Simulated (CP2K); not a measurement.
# C3H8SSi (SMILES CSC1C[SiH2]1) at PM6

Aim: the vertical electron affinity of C3H8SSi at PM6, from 2 runs. 

The calculation is run with CP2K 2026.2.

4 further runs of the same task are left out: 2 that didn't finish, 2 set aside as unsound or not needed.

## Step 1: Starting point

The species is C3H8SSi (13 atoms), meant as a singlet with charge 0. As SMILES, `CSC1C[SiH2]1`. The coordinates come from a GFN2-xTB relaxation. This is one conformer, not always the lowest.

Bond lengths: C1–S2 1.820 Å, S2–C3 1.794 Å, C3–C4 1.533 Å, C3–Si5 1.893 Å, C4–Si5 1.883 Å, C1–H6 1.087 Å, C1–H7 1.086 Å, C1–H8 1.085 Å, C3–H9 1.085 Å, C4–H10 1.083 Å, C4–H11 1.082 Å, Si5–H12 1.451 Å, Si5–H13 1.448 Å. Some angles: C1–S2–C3 99.2°, S2–C3–C4 117.2°, S2–C3–Si5 120.3°, C4–C3–Si5 65.7°, C3–C4–Si5 66.4°, C3–Si5–C4 47.9°, S2–C1–H6 109.3°, S2–C1–H7 109.4°, S2–C1–H8 107.1°, S2–C3–H9 110.4°.

## Step 2: Energy and forces at PM6

molecule.pdb reads:

```
HETATM    1 C    MOL A   1      -0.773  -0.761   2.026  1.00  0.00           C
HETATM    2 S    MOL A   1      -0.678   0.837   1.160  1.00  0.00           S
HETATM    3 C    MOL A   1       0.553   0.419  -0.076  1.00  0.00           C
HETATM    4 C    MOL A   1       0.098  -0.455  -1.250  1.00  0.00           C
HETATM    5 Si   MOL A   1       0.563   1.300  -1.751  1.00  0.00          SI
HETATM    6 H    MOL A   1       0.187  -0.977   2.489  1.00  0.00           H
HETATM    7 H    MOL A   1      -1.039  -1.540   1.317  1.00  0.00           H
HETATM    8 H    MOL A   1      -1.542  -0.666   2.786  1.00  0.00           H
HETATM    9 H    MOL A   1       1.486   0.137   0.400  1.00  0.00           H
HETATM   10 H    MOL A   1       0.731  -1.303  -1.479  1.00  0.00           H
HETATM   11 H    MOL A   1      -0.948  -0.732  -1.238  1.00  0.00           H
HETATM   12 H    MOL A   1       1.869   1.508  -2.349  1.00  0.00           H
HETATM   13 H    MOL A   1      -0.507   2.233  -2.034  1.00  0.00           H
END
```

job.inp reads:

```
&GLOBAL
 PROJECT_NAME job
 RUN_TYPE ENERGY_FORCE
 PRINT_LEVEL MEDIUM
&END GLOBAL
&FORCE_EVAL
 METHOD Quickstep
 &DFT
  CHARGE 0
  MULTIPLICITY 1
  &QS
   METHOD PM6
   EPS_DEFAULT 1.0E-10
   &SE
    &COULOMB
     CUTOFF [angstrom] 50
     RC_RANGE [angstrom] 0
    &END COULOMB
    &EXCHANGE
     CUTOFF [angstrom] 50
     RC_RANGE [angstrom] 0
    &END EXCHANGE
   &END SE
  &END QS
  ! isolated system
  &POISSON
   PERIODIC NONE
   POISSON_SOLVER ANALYTIC
  &END POISSON
  &SCF
   SCF_GUESS ATOMIC
   EPS_SCF 1.0E-06
   MAX_SCF 30
   &OT ON
    MINIMIZER DIIS
    PRECONDITIONER FULL_ALL
   &END OT
   &OUTER_SCF
    EPS_SCF 1.0E-06
    MAX_SCF 8
   &END OUTER_SCF
  &END SCF
  ! extra output
  &PRINT
   &MOMENTS
    PERIODIC F
    REFERENCE COM
    MAX_MOMENT 1
   &END MOMENTS
   &MO_CUBES
    NLUMO 3
    NHOMO -1
    WRITE_CUBE F
   &END MO_CUBES
   &HIRSHFELD OFF
   &END HIRSHFELD
  &END PRINT
 &END DFT
 &SUBSYS
  ! vacuum box
  &CELL
   ABC [angstrom] 13.4 13.8 15.1
   PERIODIC NONE
  &END CELL
  &TOPOLOGY
   COORD_FILE_NAME molecule.pdb
   COORD_FILE_FORMAT PDB
   CONN_FILE_FORMAT OFF
   &CENTER_COORDINATES
   &END CENTER_COORDINATES
  &END TOPOLOGY
 &END SUBSYS
 &PRINT
  &FORCES ON
  &END FORCES
 &END PRINT
&END FORCE_EVAL
```

The run is started by

```console
$ OMP_NUM_THREADS=1 cp2k.psmp job.inp > job.out
```

The program printed:

```text
CP2K| version string:                                       CP2K version 2026.2
[...]
 GLOBAL| Method name                                                        CP2K
[...]
 GLOBAL| Run type                                                   ENERGY_FORCE
[...]
                             - Atoms:                                         13
[...]
                             - Spherical basis functions:                     38
[...]
 Number of electrons:                                                         30
[...]
     1 OT DIIS     0.15E+00    0.0     0.29999674       -19.9531615162 -2.00E+01
[...]
    11 OT DIIS     0.15E+00    0.0     0.00000084       -26.5557120280 -9.32E-10
  *** SCF run converged in    11 steps ***
  Core-core repulsion energy [eV]:                           2066.92252729031998
  Core Hamiltonian energy [eV]:                             -1123.48598509373187
  Two-electron integral energy [eV]:                        -3332.10843154911663
  Electronic energy [eV]:                                   -2789.54020086829041
  Total energy [eV]:                                         -722.61767357797021
  Atomic reference energy [eV]:                               723.63762677906686
  Heat of formation [kcal/mol]:                                23.52068144372855
[...]
 SE_DIPOLE| Moment [Debye]         -1.19684345       0.16472289       2.13754777
 SE_DIPOLE| Derivative [a.u.]       0.00000000       0.00000000       0.00000000
 *** WARNING in qs_scf_post_se.F:140 :: Printing of MO cube files not ***
 *** implemented for Semi-Empirical method.                           ***
 ENERGY| Total FORCE_EVAL ( QS ) energy [hartree]            -26.555712028132817
 FORCES| Atomic forces [hartree/bohr]
 FORCES|   Atom     x               y               z               |f|
 FORCES|      1 -1.19124078E-03  9.81568106E-03 -1.74368066E-03   1.00402725E-02
 FORCES|      2  5.76123711E-03 -4.57471930E-03 -6.89151148E-03   1.00803195E-02
 FORCES|      3 -1.64682032E-03  2.50826799E-02  9.14996297E-04   2.51533311E-02
 FORCES|      4  3.34386140E-03  1.46415622E-02 -1.77359761E-02   2.32405163E-02
 FORCES|      5 -6.55675412E-03 -2.50539966E-02  2.31433506E-02   3.47319514E-02
 FORCES|      6  1.40589498E-03 -3.49604609E-03  2.44876343E-03   4.49392048E-03
 FORCES|      7 -7.55794090E-04 -4.87427017E-03 -2.20209238E-04   4.93743116E-03
 FORCES|      8 -3.04514985E-03 -2.47841706E-03  4.29633400E-03   5.82013527E-03
 FORCES|      9  8.03109404E-03 -5.04887486E-03  4.57862269E-03   1.05334417E-02
 FORCES|     10 -3.19702034E-04 -7.64217776E-03  8.20609280E-04   7.69275567E-03
 FORCES|     11 -6.44353899E-03 -7.48057646E-03 -7.33088344E-05   9.87337800E-03
 FORCES|     12  2.62852293E-03  4.62409513E-03 -4.42812572E-03   6.92095990E-03
 FORCES|     13 -1.21161028E-03  6.48506011E-03 -5.10986434E-03   8.34474192E-03
[...]
```

Run time: 0.6 s. Hardware: 1 thread of Arm Neoverse V1, shared host.

## Step 3: The doublet anion, same level

molecule.pdb is that of step 2.

job.inp reads:

```
&GLOBAL
   PROJECT_NAME job
   RUN_TYPE ENERGY_FORCE
   PRINT_LEVEL MEDIUM
&END GLOBAL
&FORCE_EVAL
   METHOD Quickstep
   &DFT
      CHARGE -1
      MULTIPLICITY 2
      UKS T
      &QS
         METHOD PM6
         EPS_DEFAULT 1.0E-10
         &SE
            &COULOMB
               CUTOFF [angstrom] 50
               RC_RANGE [angstrom] 0
            &END COULOMB
            &EXCHANGE
               CUTOFF [angstrom] 50
               RC_RANGE [angstrom] 0
            &END EXCHANGE
         &END SE
      &END QS
      &POISSON
         PERIODIC NONE
         POISSON_SOLVER ANALYTIC
      &END POISSON
      &SCF
         SCF_GUESS ATOMIC
         EPS_SCF 1.0E-06
         MAX_SCF 100
         ADDED_MOS 8
         &DIAGONALIZATION
            ALGORITHM STANDARD
         &END DIAGONALIZATION
         &MIXING
            METHOD DIRECT_P_MIXING
            ALPHA 0.4
         &END MIXING
      &END SCF
      &PRINT
         &MOMENTS
            PERIODIC F
            REFERENCE COM
            MAX_MOMENT 1
         &END MOMENTS
         &MO ON
            ENERGIES T
            OCCUPATION_NUMBERS T
            NDIGITS 6
            &EACH
               QS_SCF 0
            &END EACH
            ADD_LAST NUMERIC
         &END MO
         &HIRSHFELD OFF
         &END HIRSHFELD
      &END PRINT
   &END DFT
   &SUBSYS
      &CELL
         ABC 13.4 13.8 15.1
         PERIODIC NONE
      &END CELL
      &TOPOLOGY
         COORD_FILE_NAME molecule.pdb
         COORD_FILE_FORMAT PDB
         CONN_FILE_FORMAT OFF
         &CENTER_COORDINATES
         &END CENTER_COORDINATES
      &END TOPOLOGY
   &END SUBSYS
   &PRINT
      &FORCES ON
      &END FORCES
   &END PRINT
&END FORCE_EVAL
```

The run is started by

```console
$ OMP_NUM_THREADS=1 cp2k.psmp -i job.inp -o job.out
```

The program printed:

```text
CP2K| version string:                                       CP2K version 2026.2
[...]
 GLOBAL| Method name                                                        CP2K
[...]
 GLOBAL| Run type                                                   ENERGY_FORCE
[...]
                             - Atoms:                                         13
[...]
                             - Spherical basis functions:                     38
[...]
 Number of electrons:                                                         16
[...]
     1 P_Mix/Diag. 0.40E+00    0.0     0.39287595       -18.9899783890 -1.90E+01
[...]
    29 DIIS/Diag.  0.10E-06    0.0     0.00000057       -26.5774201545 -1.63E-12
  *** SCF run converged in    29 steps ***
  Core-core repulsion energy [eV]:                           2066.92252729031998
  Core Hamiltonian energy [eV]:                             -1145.99898506654404
  Two-electron integral energy [eV]:                        -3288.26384793150328
  Electronic energy [eV]:                                   -2790.13090903229568
  Total energy [eV]:                                         -723.20838174197559
  Atomic reference energy [eV]:                               723.63762677906686
  Heat of formation [kcal/mol]:                                 9.89862649371625
[...]
 SE_DIPOLE| Moment [Debye]          1.08419080       3.43137612      -4.64315453
 SE_DIPOLE| Derivative [a.u.]       0.00000000       0.00000000       0.00000000
 ENERGY| Total FORCE_EVAL ( QS ) energy [hartree]            -26.577420154532156
 FORCES| Atomic forces [hartree/bohr]
 FORCES|   Atom     x               y               z               |f|
 FORCES|      1 -4.15789851E-03  4.51553884E-03  4.82225831E-03   7.80591995E-03
 FORCES|      2  9.05817840E-03 -3.08858944E-03 -1.05663286E-02   1.42561313E-02
 FORCES|      3 -3.89187721E-03  1.27233666E-02  8.75790284E-03   1.59289556E-02
 FORCES|      4  1.53676977E-03  5.27467363E-03 -5.23261514E-03   7.58710119E-03
 FORCES|      5 -4.46685607E-03 -1.23274223E-02  4.90509700E-03   1.39992185E-02
 FORCES|      6  7.36756402E-04 -2.63980620E-03  7.76798798E-04   2.84864936E-03
 FORCES|      7  1.82389878E-04 -3.26369885E-03 -8.06621966E-04   3.36684352E-03
 FORCES|      8 -1.86154012E-03 -2.53038384E-03  2.92100556E-03   4.28957428E-03
 FORCES|      9  5.59563595E-03 -2.48213566E-03  2.87023485E-03   6.76094573E-03
 FORCES|     10 -1.26825734E-03 -4.27118802E-03  5.43452592E-04   4.48852587E-03
 FORCES|     11 -3.65574483E-03 -5.09121637E-03 -1.38007012E-03   6.41790838E-03
 FORCES|     12  5.93612282E-03  4.70825093E-03 -3.93888993E-03   8.53932286E-03
 FORCES|     13 -3.74367913E-03  8.47261064E-03 -3.67222418E-03   9.96421070E-03
[...]
```

It took 0.36 s on 1 thread of Arm Neoverse V1, shared host.

## Step 4: What came out

Level: PM6.

| quantity | value |
| --- | --- |
| singlet C3H8SSi: total energy | -26.55571 Eh |
| singlet C3H8SSi: dipole moment | 2.46 D |
| singlet C3H8SSi: heat of formation at this unrelaxed shape | 23.5 kcal/mol |
| singlet C3H8SSi: largest force on an atom | 1.786 eV/Å |
| doublet anion: total energy | -26.57742 Eh |
| doublet anion: HOMO energy (highest over α and β) | -0.89 eV |
| doublet anion: LUMO energy (lowest over α and β) | 4.98 eV |
| doublet anion: heat of formation at this unrelaxed shape | 9.9 kcal/mol |
| doublet anion: largest force on an atom | 0.819 eV/Å |
| vertical electron affinity (to the doublet anion) | 0.591 eV |

What this shows: At fixed nuclei the extra electron is bound by 0.59 eV (13.6 kcal/mol). The largest force (singlet C3H8SSi) is 1.79 eV/Å: the shape isn't a stationary point for this species at this level. A minimal valence basis can't be trusted even for the sign of an electron affinity.
